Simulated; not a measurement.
Debugging a rigid torsion scan of CH6NOSi, SMILES CO[SiH]N (the Python package of the program (0.2.0)).

Notebook, run cell by cell (the value of a cell's last expression is shown):

In [1]:
```python
import dft as az
from ase import Atoms
```

In [2]:
```python
atoms = Atoms(['C', 'O', 'Si', 'N', 'H', 'H', 'H', 'H', 'H', 'H'], positions=[
    (-1.5318, -0.2643, -0.5803),
    (-0.1665, -0.1642, -0.6233),
    (0.6413, -0.5086, 0.7532),
    (2.2768, 0.1631, 0.4426),
    (-1.9503, 0.0232, -1.6084),
    (-1.9322, -1.2115, -0.345),
    (-1.9661, 0.5131, 0.1174),
    (0.1484, 0.3125, 1.8606),
    (2.1086, 1.182, 0.4708),
    (2.4548, -0.0964, -0.4847),
])
```

In [3]:
```python
first = (
    az.Crystal.molecule_from_ase(atoms).calculation()
    .basis('6-31G*')
    .functional('pbe0', dispersion='d3bj')
    .spin('collinear', total=1)
    .relax(force_tolerance=0.02, max_steps=30)
)
atoms.positions = first.run().report['positions_ang']
```
```text
Traceback (most recent call last):
  File "<cell 3>", line 3, in <module>
    .basis('6-31G*')
     ~~~~~^^^^^^^^^^
  ...
dft.errors.InputError: .basis: cutoff (an energy: a number in eV, or e.g. 30 * az.Ry) is a number, got '6-31G*'
```

Find the fault and give the corrected session.

The fault: the basis name must go under gaussian=. The change:

```diff
--- before
+++ after
@@
     az.Crystal.molecule_from_ase(atoms).calculation()
-    .basis('6-31G*')
+    .basis(gaussian='6-31G*')
     .functional('pbe0', dispersion='d3bj')
     .spin('collinear', total=1)
-    .relax(force_tolerance=0.02, max_steps=30)
+    .relax(force_tolerance=0.02, max_steps=80)
 )
@@
     base = az.Crystal.molecule_from_ase(turned).calculation()
-    base = base.basis('6-31G*')
+    base = base.basis(gaussian='6-31G*')
     base = base.functional('pbe0', dispersion='d3bj')
```

Run as a notebook:

(earlier cells as before)

```python
first = (
    az.Crystal.molecule_from_ase(atoms).calculation()
    .basis(gaussian='6-31G*')
    .functional('pbe0', dispersion='d3bj')
    .spin('collinear', total=1)
    .relax(force_tolerance=0.02, max_steps=80)
)
atoms.positions = first.run().report['positions_ang']
```

```python
start = atoms.get_dihedral(3, 2, 1, 0)
energies = {}
for turn in range(0, 360, 30):
    turned = atoms.copy()
    turned.set_dihedral(3, 2, 1, 0, start + turn, indices=[0, 1, 4, 5, 6])
    base = az.Crystal.molecule_from_ase(turned).calculation()
    base = base.basis(gaussian='6-31G*')
    base = base.functional('pbe0', dispersion='d3bj')
    base = base.spin('collinear', total=1)
    energies[round((start + turn) % 360)] = base.run().report['free_energy_ev']
floor = min(energies.values())
print('dihedral N3-Si2-O1-C0 (deg)   E - E(min) (kcal/mol)')
for angle, e in sorted(energies.items()):
    print(f'{angle:8d} {23.060548 * (e - floor):14.3f}  ' + '#' * int(30 * (e - floor) / max(max(energies.values()) - floor, 1e-9)))
```

    dihedral N3-Si2-O1-C0 (deg)   E - E(min) (kcal/mol)
           4          2.045  ###########################
          34          0.960  ############
          64          0.647  ########
          94          1.338  #################
         124          1.498  ####################
         154          0.627  ########
         184          0.000
         214          0.850  ###########
         244          2.186  #############################
         274          2.237  ##############################
         304          1.632  #####################
         334          1.909  #########################

Caveats:
- The scan is rigid and the energies are electronic, in a modest basis. With rigid groups the curve can differ much from the relaxed path, the start wasn't checked as a minimum of this torsion, and equivalent turns needn't return to the same energy.
- The species is open-shell (spin multiplicity 2).
- It ran for 2 min on 1 thread of Arm Neoverse V1 (shared host), peak memory 0.26 GiB.
